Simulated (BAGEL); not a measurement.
# CH6B2O (SMILES BBOC): B3LYP/6-31G(d) (density fitting with qzvpp-jkfit, spherical functions)

What is the energy change on altering one bond length of CH6B2O at B3LYP/6-31G* (density fitting with qzvpp-jkfit, spherical functions)? 

The calculation is run with BAGEL 1.2.2.

2 further runs of the same task are left out: 2 set aside as unsound or not needed.

### 1 The molecule

CH6B2O: 10 atoms, total charge 0, spin state singlet. SMILES: `BBOC`. The shape is that of a GFN2-xTB optimisation. This is one conformer, not always the lowest.

Bond lengths: B1–B2 1.660 Å, B2–O3 1.336 Å, O3–C4 1.404 Å, B1–H5 1.174 Å, B1–H6 1.174 Å, B2–H7 1.187 Å, C4–H8 1.093 Å, C4–H9 1.095 Å, C4–H10 1.093 Å. Some angles: B1–B2–O3 129.9°, B2–O3–C4 124.1°, B1–B2–H7 119.0°, O3–B2–H7 111.1°, B2–B1–H5 122.4°, B2–B1–H6 122.4°, O3–C4–H8 108.8°, O3–C4–H9 111.8°, O3–C4–H10 108.8°, H5–B1–H6 115.0°.

### 2 A single-point energy at B3LYP/6-31G(d) (density fitting with qzvpp-jkfit, spherical functions)

The input, job.json:

```json
{ "bagel": [

{
  "title": "molecule",
  "basis": "6-31gs.json",
  "df_basis": "qzvpp-jkfit",
  "angstrom": "true",
  "geometry": [
    { "atom": "B", "xyz": [   -0.997520,    1.247270,   -0.592310 ] },
    { "atom": "B", "xyz": [   -0.069760,   -0.035430,   -1.093030 ] },
    { "atom": "O", "xyz": [    0.651460,   -0.903180,   -0.377500 ] },
    { "atom": "C", "xyz": [    0.754190,   -0.876310,    1.022200 ] },
    { "atom": "H", "xyz": [   -0.571180,    2.337470,   -0.508830 ] },
    { "atom": "H", "xyz": [   -2.145500,    1.145610,   -0.371070 ] },
    { "atom": "H", "xyz": [    0.006530,   -0.270910,   -2.253580 ] },
    { "atom": "H", "xyz": [    0.394020,   -1.828390,    1.420500 ] },
    { "atom": "H", "xyz": [    0.171990,   -0.057600,    1.457310 ] },
    { "atom": "H", "xyz": [    1.805790,   -0.758520,    1.296310 ] }
  ]
},
{ "title": "ks", "xc_func": "b3lyp" },
{ "title": "print", "file": "orbitals.molden", "orbitals": "true" }

]}
```

The basis set 6-31G* is read from a file made from the Basis Set Exchange's data (not shown).

The run is started by

```bash
$ BAGEL_NUM_THREADS=1 BAGEL job.json > job.out
```

Log:

```text
* using 1 threads per process

  ===============================================================
  ===============================================================

  *** Geometry ***

  { "atom" : "B", "xyz" : [     -1.885040,      2.356999,     -1.119304 ] },
  { "atom" : "B", "xyz" : [     -0.131827,     -0.066953,     -2.065527 ] },
  { "atom" : "O", "xyz" : [      1.231081,     -1.706763,     -0.713372 ] },
  { "atom" : "C", "xyz" : [      1.425213,     -1.655986,      1.931678 ] },
  { "atom" : "H", "xyz" : [     -1.079374,      4.417178,     -0.961549 ] },
  { "atom" : "H", "xyz" : [     -4.054407,      2.164889,     -0.701221 ] },
  { "atom" : "H", "xyz" : [      0.012340,     -0.511946,     -4.258649 ] },
  { "atom" : "H", "xyz" : [      0.744590,     -3.455156,      2.684356 ] },
  { "atom" : "H", "xyz" : [      0.325014,     -0.108848,      2.753917 ] },
  { "atom" : "H", "xyz" : [      3.412449,     -1.433395,      2.449671 ] },

  Number of auxiliary basis functions:      410

  Since a DF basis is specified, we compute 2- and 3-index integrals:
    o Being stored without compression. Storage requirement is 0.015 GB

  Number of basis functions:       68
  Number of electrons      :       30

    * METHOD: MOLECULE                             0.13

  *** Kohn-Sham DFT ***

    * Removing 18590 points whose weight is below 1.00e-10
    * Grid points: 130470

  === Nuclear Repulsion ===
   100.8923637553

       - DIIS with orbital gradients will be used.

  === KS iteration (b3lyp / 6-31gs.json) ===
      0       -133.91013946          0.18862111           0.25
      1       -100.94868712          0.15642947           0.24
      2        -95.59618148          0.18978975           0.24
      3       -154.95439305          0.12626001           0.24
      4       -154.80182521          0.10161251           0.24
      5       -166.22234627          0.03605142           0.24
      6       -166.46883356          0.01949528           0.24
      7       -166.60824311          0.00789714           0.24
      8       -166.62295131          0.00377176           0.24
      9       -166.62756205          0.00068466           0.24
     10       -166.62771084          0.00018521           0.24
     11       -166.62772041          0.00004960           0.24
     12       -166.62772115          0.00001315           0.24
     13       -166.62772120          0.00000275           0.24
     14       -166.62772121          0.00000054           0.24
     15       -166.62772121          0.00000011           0.24
     16       -166.62772121          0.00000011           0.24
     17       -166.62772121          0.00000002           0.24
     18       -166.62772121          0.00000000           0.24
    * SCF iteration converged.

    * Permanent dipole moment:
           (   -0.075678,     0.022492,    -0.668859) a.u.

    * METHOD: KS                                   5.20

    * METHOD: PRINT                                0.01

  ===============================================================
```

Wall time 5.7 s (1 thread of Arm Neoverse V2, shared host); peak memory 0.4 GiB.

### 3 The distorted shape

The input, dft.json:

```json
{ "bagel": [

{
  "title": "molecule",
  "basis": "6-31gs.json",
  "df_basis": "qzvpp-jkfit",
  "angstrom": true,
  "geometry": [
    { "atom": "B", "xyz": [   -0.079164,    1.328595,   -0.769297 ] },
    { "atom": "B", "xyz": [    0.848596,    0.045895,   -1.270017 ] },
    { "atom": "O", "xyz": [    1.569816,   -0.821855,   -0.554487 ] },
    { "atom": "C", "xyz": [    1.672546,   -0.794985,    0.845213 ] },
    { "atom": "H", "xyz": [    0.347176,    2.418795,   -0.685817 ] },
    { "atom": "H", "xyz": [   -2.145500,    1.145610,   -0.371070 ] },
    { "atom": "H", "xyz": [    0.924886,   -0.189585,   -2.430567 ] },
    { "atom": "H", "xyz": [    1.312376,   -1.747065,    1.243513 ] },
    { "atom": "H", "xyz": [    1.090346,    0.023725,    1.280323 ] },
    { "atom": "H", "xyz": [    2.724146,   -0.677195,    1.119323 ] }
  ]
},
{
  "title": "ks",
  "xc_func": "b3lyp"
},
{
  "title": "print",
  "file": "orbitals.molden",
  "orbitals": true
}

]}
```

The basis set 6-31G* is read from a file made from the Basis Set Exchange's data (not shown).

The run is started by

```bash
$ BAGEL_NUM_THREADS=1 BAGEL dft.json > dft.out
```

Log:

```text
* using 1 threads per process

  ===============================================================
  ===============================================================

  *** Geometry ***

  { "atom" : "B", "xyz" : [     -0.149598,      2.510681,     -1.453761 ] },
  { "atom" : "B", "xyz" : [      1.603614,      0.086729,     -2.399984 ] },
  { "atom" : "O", "xyz" : [      2.966522,     -1.553081,     -1.047829 ] },
  { "atom" : "C", "xyz" : [      3.160654,     -1.502304,      1.597221 ] },
  { "atom" : "H", "xyz" : [      0.656068,      4.570860,     -1.296006 ] },
  { "atom" : "H", "xyz" : [     -4.054407,      2.164889,     -0.701221 ] },
  { "atom" : "H", "xyz" : [      1.747781,     -0.358264,     -4.593106 ] },
  { "atom" : "H", "xyz" : [      2.480031,     -3.301474,      2.349899 ] },
  { "atom" : "H", "xyz" : [      2.060455,      0.044834,      2.419460 ] },
  { "atom" : "H", "xyz" : [      5.147890,     -1.279713,      2.115214 ] },

  Number of auxiliary basis functions:      410

  Since a DF basis is specified, we compute 2- and 3-index integrals:
    o Being stored without compression. Storage requirement is 0.015 GB

  Number of basis functions:       68
  Number of electrons      :       30

    * METHOD: MOLECULE                             0.13

  *** Kohn-Sham DFT ***

    * Removing 17816 points whose weight is below 1.00e-10
    * Grid points: 131244

  === Nuclear Repulsion ===
    99.1257546861

       - DIIS with orbital gradients will be used.

  === KS iteration (b3lyp / 6-31gs.json) ===
      0       -134.21064444          0.18832217           0.25
      1       -103.74126206          0.14668012           0.24
      2        -96.65716785          0.18982494           0.25
      3       -153.11088904          0.14071989           0.24
      4       -154.36665001          0.09937041           0.24
      5       -161.03045749          0.09321694           0.25
      6       -163.03443094          0.08078380           0.25
      7       -121.06807795          0.23591139           0.24
      8       -153.22321890          0.16053133           0.25
      9       -160.82835757          0.09254831           0.24
     10       -166.24092456          0.02355771           0.25
     11       -166.30396374          0.01991493           0.25
     12       -166.51460218          0.00431948           0.25
     13       -166.52227376          0.00113587           0.25
     14       -166.52278350          0.00056279           0.25
     15       -166.52289128          0.00017510           0.24
     16       -166.52290027          0.00002902           0.24
     17       -166.52290043          0.00001789           0.25
     18       -166.52290053          0.00000931           0.25
     19       -166.52290056          0.00000114           0.25
     20       -166.52290056          0.00000057           0.24
     21       -166.52290056          0.00000012           0.24
     22       -166.52290056          0.00000008           0.24
     23       -166.52290056          0.00000001           0.24
     24       -166.52290056          0.00000000           0.24
    * SCF iteration converged.

    * Permanent dipole moment:
           (   -0.679862,     0.023879,    -0.581154) a.u.

    * METHOD: KS                                   6.71

    * METHOD: PRINT                                0.01

  ===============================================================
```

It took 7.2 s on 1 thread of Arm Neoverse V2, shared host; peak memory 0.4 GiB.

### 4 Outcome

Level: B3LYP/6-31G* (density fitting with qzvpp-jkfit, spherical functions).

| quantity | value |
| --- | --- |
| first shape: total energy | -166.62772 Eh |
| first shape: dipole moment | 1.71 D |
| first shape: HOMO energy | -7.28 eV |
| first shape: LUMO energy | -1.66 eV |
| first shape: HOMO–LUMO gap | 5.62 eV |
| distorted shape: total energy | -166.52290 Eh |
| distorted shape: dipole moment | 2.27 D |
| distorted shape: HOMO energy | -6.87 eV |
| distorted shape: LUMO energy | -2.14 eV |
| distorted shape: HOMO–LUMO gap | 4.72 eV |
| energy change with the B1–H6 bond stretched from 1.174 to 2.112 Å | 2.852 eV |

In words: With the B1–H6 bond stretched from 1.174 to 2.112 Å the energy rises by 2.85 eV (66 kcal/mol). The first shape isn't relaxed at this level, so the change isn't measured from a minimum.
